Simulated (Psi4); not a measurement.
# CH2FNOSn (SMILES O=C=[N][SnH2][F]) at PBE/def2-SV(P) (core potential, sweep point 1)

What is the vertical singlet–triplet gap of CH2FNOSn at PBE/def2-SV(P) (core potential, sweep point 1)? 

The results are computed with Psi4 1.11.

## 1. Starting point

CH2FNOSn has 7 atoms, charge 0, and is taken as a singlet. SMILES: `O=C=[N][SnH2][F]`. The coordinates come from a PBE0-D4/def2-TZVP relaxation. This is one conformer, not always the lowest.

Bond lengths: O1–C2 1.165 Å, C2–N3 1.203 Å, N3–Sn4 2.002 Å, Sn4–F5 1.915 Å, Sn4–H6 1.690 Å, Sn4–H7 1.694 Å. Angles: O1–C2–N3 176.3°, C2–N3–Sn4 138.7°, N3–Sn4–F5 104.6°, N3–Sn4–H6 107.3°, N3–Sn4–H7 109.3°, F5–Sn4–H6 107.1°, F5–Sn4–H7 106.4°, H6–Sn4–H7 120.9°.

## 2. A single-point energy at PBE/def2-SV(P) (core potential, sweep point 1)

calc.dat reads:

```
memory 1600 mb

molecule {
  0 1
  O     -0.41895228    -5.42219117    -1.76046886
  C     -0.22960172    -3.60332977    -0.53630427
  N     -0.03949528    -1.81073557     0.84924292
  Sn     0.29744289     1.94944147     0.60187777
  F     -1.65747878     2.85348645    -2.30565484
  H     -1.16898458     3.20516448     3.14677194
  H      3.33309894     2.69947377    -0.08163617
  units au
  symmetry c1
}

set globals {
  basis def2-SV(P)
  puream true
  scf_type pk
  dft_radial_points 99
  dft_spherical_points 590
}

e, wfn = energy("pbe", return_wfn=True)
print_variables()
```

On the command line:

```bash
psi4 calc.dat calc.out -n 1
```

calc.out (excerpt; [...] marks lines left out):

```text
[...]
    !!!  WARNING: ECP capability is in beta. Please check occupations closely.  !!!
[...]
  Running in c1 symmetry.
[...]
  Nuclear repulsion =  244.264027256676428
[...]
  Multiplicity = 1
[...]
  Nalpha       = 27
  Nbeta        = 27
[...]
    Number of basis functions: 86
[...]
   @RKS iter   1:  -482.59814741002492   -1.15834e+00   1.08019e-02 ADIIS/DIIS
[...]
   @RKS iter  11:  -482.96186023237453   -5.70623e-09   9.60497e-08 DIIS
[...]
    Orbital Energies [Eh]
    ---------------------
    Doubly Occupied:
       1A    -24.221718     2A    -18.797992     3A    -14.009435
       4A    -10.016177     5A     -4.943728     6A     -3.326637
       7A     -3.325120     8A     -3.322464     9A     -1.042117
      10A     -1.001784    11A     -0.994876    12A     -0.989193
      13A     -0.987473    14A     -0.986446    15A     -0.952233
      16A     -0.833979    17A     -0.533036    18A     -0.439187
      19A     -0.414078    20A     -0.409736    21A     -0.401503
      22A     -0.354806    23A     -0.353199    24A     -0.317404
      25A     -0.303014    26A     -0.268336    27A     -0.259028
[...]
  @RKS Final Energy:  -482.96186023237453
   => Energetics <=
    Nuclear Repulsion Energy =            244.2640272566764281
    One-Electron Energy =               -1231.5179963878936178
    Two-Electron Energy =                 554.1993214760601631
    DFT Exchange-Correlation Energy =     -49.9072125772175070
    Empirical Dispersion Energy =           0.0000000000000000
    VV10 Nonlocal Energy =                  0.0000000000000000
    Total Energy =                       -482.9618602323745336
[...]
 Multipole Moments:
 ------------------------------------------------------------------------------------
     Multipole            Electronic (a.u.)      Nuclear  (a.u.)        Total (a.u.)
 ------------------------------------------------------------------------------------
 L = 1.  Multiply by 2.5417464519 to convert [e a0] to [Debye]
 Dipole X            :         10.7548684          -10.1364925            0.6183759
 Dipole Y            :         44.9826817          -44.1110156            0.8716661
 Dipole Z            :         19.2189320          -18.3843947            0.8345373
 Magnitude           :                                                    1.3559657
[...]
```

Run time: 17 s. Hardware: 1 thread of Intel Xeon Platinum 8259CL at 2.50GHz (Skylake/Cascade Lake), shared host; peak memory 1 GiB.

## 3. The triplet at the same level

input.in reads:

```
memory 1.6 GB

molecule molecule1 {
  0 3
  O     -0.41895228    -5.42219117    -1.76046886
  C     -0.22960172    -3.60332977    -0.53630427
  N     -0.03949528    -1.81073557     0.84924292
  Sn     0.29744289     1.94944147     0.60187777
  F     -1.65747878     2.85348645    -2.30565484
  H     -1.16898458     3.20516448     3.14677194
  H      3.33309894     2.69947377    -0.08163617
  units bohr
  symmetry c1
}

set {
  basis                def2-SV(P)
  reference            uks
  puream               true
  scf_type             pk
  dft_radial_points    99
  dft_spherical_points 590
  maxiter              100
}

e = energy("pbe")
```

On the command line:

```bash
psi4 input.in input.out -n 1
```

input.out (excerpt; [...] marks lines left out):

```text
[...]
    !!!  WARNING: ECP capability is in beta. Please check occupations closely.  !!!
[...]
  Running in c1 symmetry.
[...]
  Nuclear repulsion =  244.264027256676428
[...]
  Multiplicity = 3
[...]
  Nalpha       = 28
  Nbeta        = 26
[...]
    Number of basis functions: 86
[...]
   @UKS iter   1:  -482.36219340718372   -9.22388e-01   1.08399e-02 ADIIS/DIIS
[...]
   @UKS iter  15:  -482.75740058291950   -2.13486e-08   6.16443e-07 DIIS
[...]
   @S^2 Observed:                2.005907166E+00
[...]
    Orbital Energies [Eh]
    ---------------------
    Alpha Occupied:
       1A    -24.211764     2A    -18.839795     3A    -14.049603
       4A    -10.029297     5A     -4.910933     6A     -3.293713
       7A     -3.292094     8A     -3.290895     9A     -1.038404
      10A     -1.025132    11A     -0.968365    12A     -0.960924
      13A     -0.957083    14A     -0.956270    15A     -0.932050
      16A     -0.870590    17A     -0.539277    18A     -0.471634
      19A     -0.450967    20A     -0.439053    21A     -0.416443
      22A     -0.362148    23A     -0.349903    24A     -0.317161
      25A     -0.310741    26A     -0.302903    27A     -0.294317
      28A     -0.069855
    Alpha Virtual:
[...]
  @UKS Final Energy:  -482.75740058291950
   => Energetics <=
    Nuclear Repulsion Energy =            244.2640272566764281
    One-Electron Energy =               -1231.4487408121437966
    Two-Electron Energy =                 554.3291204676097550
    DFT Exchange-Correlation Energy =     -49.9018074950618598
    Empirical Dispersion Energy =           0.0000000000000000
    VV10 Nonlocal Energy =                  0.0000000000000000
    Total Energy =                       -482.7574005829195016
[...]
 Multipole Moments:
 ------------------------------------------------------------------------------------
     Multipole            Electronic (a.u.)      Nuclear  (a.u.)        Total (a.u.)
 ------------------------------------------------------------------------------------
 L = 1.  Multiply by 2.5417464519 to convert [e a0] to [Debye]
 Dipole X            :         10.6557563          -10.1364925            0.5192638
 Dipole Y            :         44.1898163          -44.1110156            0.0788007
 Dipole Z            :         19.0734785          -18.3843947            0.6890837
 Magnitude           :                                                    0.8664184
[...]
```

It took 30 s on 1 thread of Intel Xeon Platinum 8259CL at 2.50GHz (Skylake/Cascade Lake), shared host; peak memory 1 GiB.

## 4. What came out

Level: PBE/def2-SV(P) (core potential, sweep point 1).

| quantity | value |
| --- | --- |
| singlet: total energy | -482.96186 Eh |
| singlet: dipole moment | 3.45 D |
| singlet: HOMO energy | -7.05 eV |
| singlet: LUMO energy | -1.70 eV |
| singlet: HOMO–LUMO gap | 5.35 eV |
| triplet: total energy | -482.75740 Eh |
| triplet: dipole moment | 2.20 D |
| triplet: HOMO energy (highest over α and β) | -1.90 eV |
| triplet: ⟨S²⟩ | 2.006 |
| vertical energy of the triplet above the singlet | 5.564 eV |

What this shows: At this shape the triplet lies 5.56 eV (537 kJ/mol) above the singlet.
